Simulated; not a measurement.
# CH₄SiTe₂: geometry optimisation

Aim: relax CH₄SiTe₂ at this level.

Program: an electronic-structure code. Level of theory: RKS B3LYP-D4/def2-SVP. These are calculated values, not measurements.

## Step 1: Where the work starts

SMILES `C1[Te][SiH2][Te]1`, 8 atoms, charge 0, spin multiplicity 1.

Atoms are counted from 1 here; the program's logs count them from 0.

Bond lengths: C1–Te2 2.205 Å, C1–Te4 2.205 Å, C1–H5 1.105 Å, C1–H6 1.105 Å, Te2–Si3 2.530 Å, Si3–Te4 2.530 Å, Si3–H7 1.507 Å, Si3–H8 1.507 Å. Angles: Te2–C1–Te4 106.4°, Te2–C1–H5 109.8°, Te2–C1–H6 109.6°, Te4–C1–H5 109.7°, Te4–C1–H6 109.9°, H5–C1–H6 111.3°, C1–Te2–Si3 82.5°, Te2–Si3–Te4 88.6°, Te2–Si3–H7 115.1°, Te2–Si3–H8 115.1°, Te4–Si3–H7 115.1°, Te4–Si3–H8 115.0°, H7–Si3–H8 107.4°, C1–Te4–Si3 82.5°.

Coordinates:

```mol
CH4SiTe2
  3D, bonds by distance, orders not assigned

  8  8  0  0  0  0  0  0  0  0999 V2000
   -0.7882    1.2888   -0.3948 C   0  0
    0.7790    1.1162    1.1473 Te  0  0
    0.8050   -1.2934    0.3779 Si  0  0
   -1.0085   -0.7154   -1.2882 Te  0  0
   -0.4724    2.0090   -1.1707 H   0  0
   -1.7392    1.5970    0.0752 H   0  0
    2.1052   -1.7564   -0.2275 H   0  0
    0.4111   -2.3029    1.4252 H   0  0
  1  2  8  0
  1  4  8  0
  1  5  8  0
  1  6  8  0
  2  3  8  0
  3  4  8  0
  3  7  8  0
  3  8  8  0
M  END
```

## Step 2: Relaxation

The input, input.yaml:

```yaml
crystal:
  periodic: [false, false, false]
  atoms:
    - { symbol: C, position_ang: [-0.788151, 1.288846, -0.394791] }
    - { symbol: Te, position_ang: [0.778977, 1.116169, 1.147252] }
    - { symbol: Si, position_ang: [0.805027, -1.293386, 0.377854] }
    - { symbol: Te, position_ang: [-1.008528, -0.71536, -1.288195] }
    - { symbol: H, position_ang: [-0.472388, 2.00903, -1.170726] }
    - { symbol: H, position_ang: [-1.739214, 1.597044, 0.075216] }
    - { symbol: H, position_ang: [2.105248, -1.756441, -0.227502] }
    - { symbol: H, position_ang: [0.411129, -2.302903, 1.425192] }
basis:
  gaussian: { orbitals: def2-SVP }
hamiltonian:
  xc: { name: B3LYP }
  dispersion: d4
output:
  forces: true
relax:
  f_tol: 0.003
  max_steps: 120
```

Run with:

```
$ dft run input.yaml --threads 1 --pin off --max-ram 2560MiB --backend cpu --events-out ev --progress --plain --runs-dir out
```

The log of the run:

```text
Warning: RAYON_NUM_THREADS=1 ignored (pool sized by the plan → 1); use --threads N
The last accepted step is kept in <dir> (removed where the run ends without a failure and the disk answers)
Engine: dft, x86_64-unknown-linux-gnu
Functional definition: B3LYP
  parameter a0 = 0.2
  parameter ax = 0.72
  parameter ac = 0.81
  exchange = (1 - a0 - ax)*slater_x + ax*b88_x + a0*exact_x
  correlation = (1 - ac)*vwn_rpa_c + ac*lyp_c
1308 factors; integrals over basis functions are off by at most 2.5e-4 eV
mean field evaluation 1: about -23563.9955 eV, gradient 4.1e1 eV
mean field evaluation 2: about -23553.2068 eV, gradient 6.8e1 eV
mean field evaluation 4: about -23568.3966 eV, gradient 2.3e0 eV
mean field evaluation 8: about -23568.4386 eV, gradient 3.2e-2 eV
mean field -23568.43858057 eV, -866.1241425747 hartree, gradient 7.2e-5 eV, S^2 0.000000; 0 other end points of the search recorded, 0 dependent functions left out
the calculation of the forces begins
reference -23568.43883370 eV, -866.1241518768 hartree; 36, 36 occupied and 68, 68 virtual orbitals, 1308 factors
relax step   1: F+E_penalty+E_count = -23568.95604761 eV  Δ(F+E_penalty+E_count) = +0.000e0 eV  max|allowed force component| = 2.598e-1 eV/Å  Δτ_max = 0.0000 Å  (26 SCF iters, accepted)
these checks for a lower state are left out or cut short: starts, cluster_reference, orbital_swaps, neighbouring_geometries, increment
1308 factors; integrals over basis functions are off by at most 2.5e-4 eV
mean field evaluation 16: about -23568.4210 eV, gradient 7.5e-1 eV
mean field -23568.44411219 eV, -866.1243458578 hartree, gradient 1.1e-5 eV, S^2 0.000000; 0 other end points of the search recorded, 0 dependent functions left out
the calculation of the forces begins
reference -23568.44436495 eV, -866.1243551464 hartree; 36, 36 occupied and 68, 68 virtual orbitals, 1308 factors
relax step   2: F+E_penalty+E_count = -23568.96161120 eV  Δ(F+E_penalty+E_count) = -5.564e-3 eV  max|allowed force component| = 1.001e-1 eV/Å  Δτ_max = 0.0137 Å  (33 SCF iters, accepted)
these checks for a lower state are left out or cut short: starts, cluster_reference, orbital_swaps, neighbouring_geometries, increment
1308 factors; integrals over basis functions are off by at most 2.5e-4 eV
mean field -23568.44416746 eV, -866.1243478888 hartree, gradient 1.0e-5 eV, S^2 0.000000; 0 other end points of the search recorded, 0 dependent functions left out
the calculation of the forces begins
reference -23568.44442021 eV, -866.1243571774 hartree; 36, 36 occupied and 68, 68 virtual orbitals, 1308 factors
relax step   3: F+E_penalty+E_count = -23568.96182869 eV  Δ(F+E_penalty+E_count) = -2.175e-4 eV  max|allowed force component| = 6.046e-2 eV/Å  Δτ_max = 0.0124 Å  (33 SCF iters, accepted)
these checks for a lower state are left out or cut short: starts, cluster_reference, orbital_swaps, neighbouring_geometries, increment
1308 factors; integrals over basis functions are off by at most 2.5e-4 eV
mean field evaluation 32: about -23568.4446 eV, gradient 4.5e-4 eV
mean field -23568.44459052 eV, -866.1243634359 hartree, gradient 2.2e-5 eV, S^2 0.000000; 0 other end points of the search recorded, 0 dependent functions left out
the calculation of the forces begins
reference -23568.44484326 eV, -866.1243727241 hartree; 36, 36 occupied and 68, 68 virtual orbitals, 1308 factors
relax step   4: F+E_penalty+E_count = -23568.96242724 eV  Δ(F+E_penalty+E_count) = -5.985e-4 eV  max|allowed force component| = 2.881e-2 eV/Å  Δτ_max = 0.0101 Å  (26 SCF iters, accepted)
these checks for a lower state are left out or cut short: starts, cluster_reference, orbital_swaps, neighbouring_geometries, increment
1308 factors; integrals over basis functions are off by at most 2.5e-4 eV
mean field -23568.44481932 eV, -866.1243718442 hartree, gradient 5.8e-5 eV, S^2 0.000000; 0 other end points of the search recorded, 0 dependent functions left out
the calculation of the forces begins
reference -23568.44507206 eV, -866.1243811322 hartree; 36, 36 occupied and 68, 68 virtual orbitals, 1308 factors
relax step   5: F+E_penalty+E_count = -23568.96251969 eV  Δ(F+E_penalty+E_count) = -9.245e-5 eV  max|allowed force component| = 9.580e-3 eV/Å  Δτ_max = 0.0039 Å  (22 SCF iters, accepted)
these checks for a lower state are left out or cut short: starts, cluster_reference, orbital_swaps, neighbouring_geometries, increment
1308 factors; integrals over basis functions are off by at most 2.5e-4 eV
mean field -23568.44480337 eV, -866.1243712580 hartree, gradient 4.1e-5 eV, S^2 0.000000; 0 other end points of the search recorded, 0 dependent functions left out
the calculation of the forces begins
reference -23568.44505610 eV, -866.1243805457 hartree; 36, 36 occupied and 68, 68 virtual orbitals, 1308 factors
relax step   6: F+E_penalty+E_count = -23568.96252384 eV  Δ(F+E_penalty+E_count) = -4.146e-6 eV  max|allowed force component| = 6.460e-4 eV/Å  Δτ_max = 0.0008 Å  (22 SCF iters, accepted)
1308 factors; integrals over basis functions are off by at most 2.5e-4 eV
mean field -23568.44480337 eV, -866.1243712580 hartree, gradient 4.1e-5 eV, S^2 0.000000; 1 other end points of the search recorded, 0 dependent functions left out
the calculation of the forces begins
reference -23568.44505610 eV, -866.1243805457 hartree; 36, 36 occupied and 68, 68 virtual orbitals, 1308 factors
Total energy: -23568.96277657 eV, -866.1434064221 hartree
Atom 0 at    -0.786538     1.286799    -0.394180 Å, force     0.000028     0.000094     0.000054 eV/Å
Atom 1 at     0.779629     1.116041     1.149486 Å, force     0.000506    -0.000506     0.000373 eV/Å
Atom 2 at     0.806043    -1.295335     0.378522 Å, force    -0.000329     0.000531    -0.000120 eV/Å
Atom 3 at    -1.010305    -0.717286    -1.287783 Å, force     0.000163    -0.000646     0.000130 eV/Å
Atom 4 at    -0.473388     2.002883    -1.162793 Å, force    -0.000104     0.000217    -0.000132 eV/Å
Atom 5 at    -1.731483     1.594288     0.068559 Å, force    -0.000255     0.000226    -0.000211 eV/Å
Atom 6 at     2.092820    -1.750858    -0.223882 Å, force    -0.000090     0.000068     0.000038 eV/Å
Atom 7 at     0.415321    -2.293534     1.416371 Å, force     0.000081     0.000016    -0.000133 eV/Å
Dipole moment:    -0.017856     0.028839    -0.008590 e Å
```

It took 27 s on 1 thread of AMD EPYC 9R45 (Zen 5), shared host; peak memory 0.29 GiB.

Step by step:

```
step  energy from step 1 (eV)  largest force component (eV/Å)
   1                   0.0000                          0.2598
   2                  -0.0056                          0.1001
   3                  -0.0058                          0.0605
   4                  -0.0064                          0.0288
   5                  -0.0065                          0.0096
   6                  -0.0065                          0.0006
```

Distances of close pairs at the start and the end, largest changes first:

```
   bond  before (Å)  after (Å)  change (Å)
 Si3–H7       1.507      1.492      -0.015
 Si3–H8       1.507      1.492      -0.015
  C1–H5       1.105      1.096      -0.009
  C1–H6       1.105      1.096      -0.009
Te2–Si3       2.530      2.532      +0.002
Si3–Te4       2.530      2.532      +0.002
 C1–Te4       2.205      2.206      +0.000
 C1–Te2       2.205      2.206      +0.000
```

## Step 3: What came out

| quantity | value |
| --- | --- |
| energy gained | 0.0065 eV |
| root mean square move | 0.009 Å |
| dipole moment | 0.17 D |

What this shows: Bond lengths: C1–Te2 2.206 Å, C1–Te4 2.206 Å, C1–H5 1.096 Å, C1–H6 1.096 Å, Te2–Si3 2.532 Å, Si3–Te4 2.532 Å, Si3–H7 1.492 Å, Si3–H8 1.492 Å. Angles: Te2–C1–Te4 106.6°, Te2–C1–H5 109.8°, Te2–C1–H6 109.8°, Te4–C1–H5 109.8°, Te4–C1–H6 109.8°, H5–C1–H6 111.0°, C1–Te2–Si3 82.4°, Te2–Si3–Te4 88.6°, Te2–Si3–H7 115.0°, Te2–Si3–H8 115.0°, Te4–Si3–H7 115.0°, Te4–Si3–H8 115.0°, H7–Si3–H8 107.6°, C1–Te4–Si3 82.4°. No frequencies were computed here.
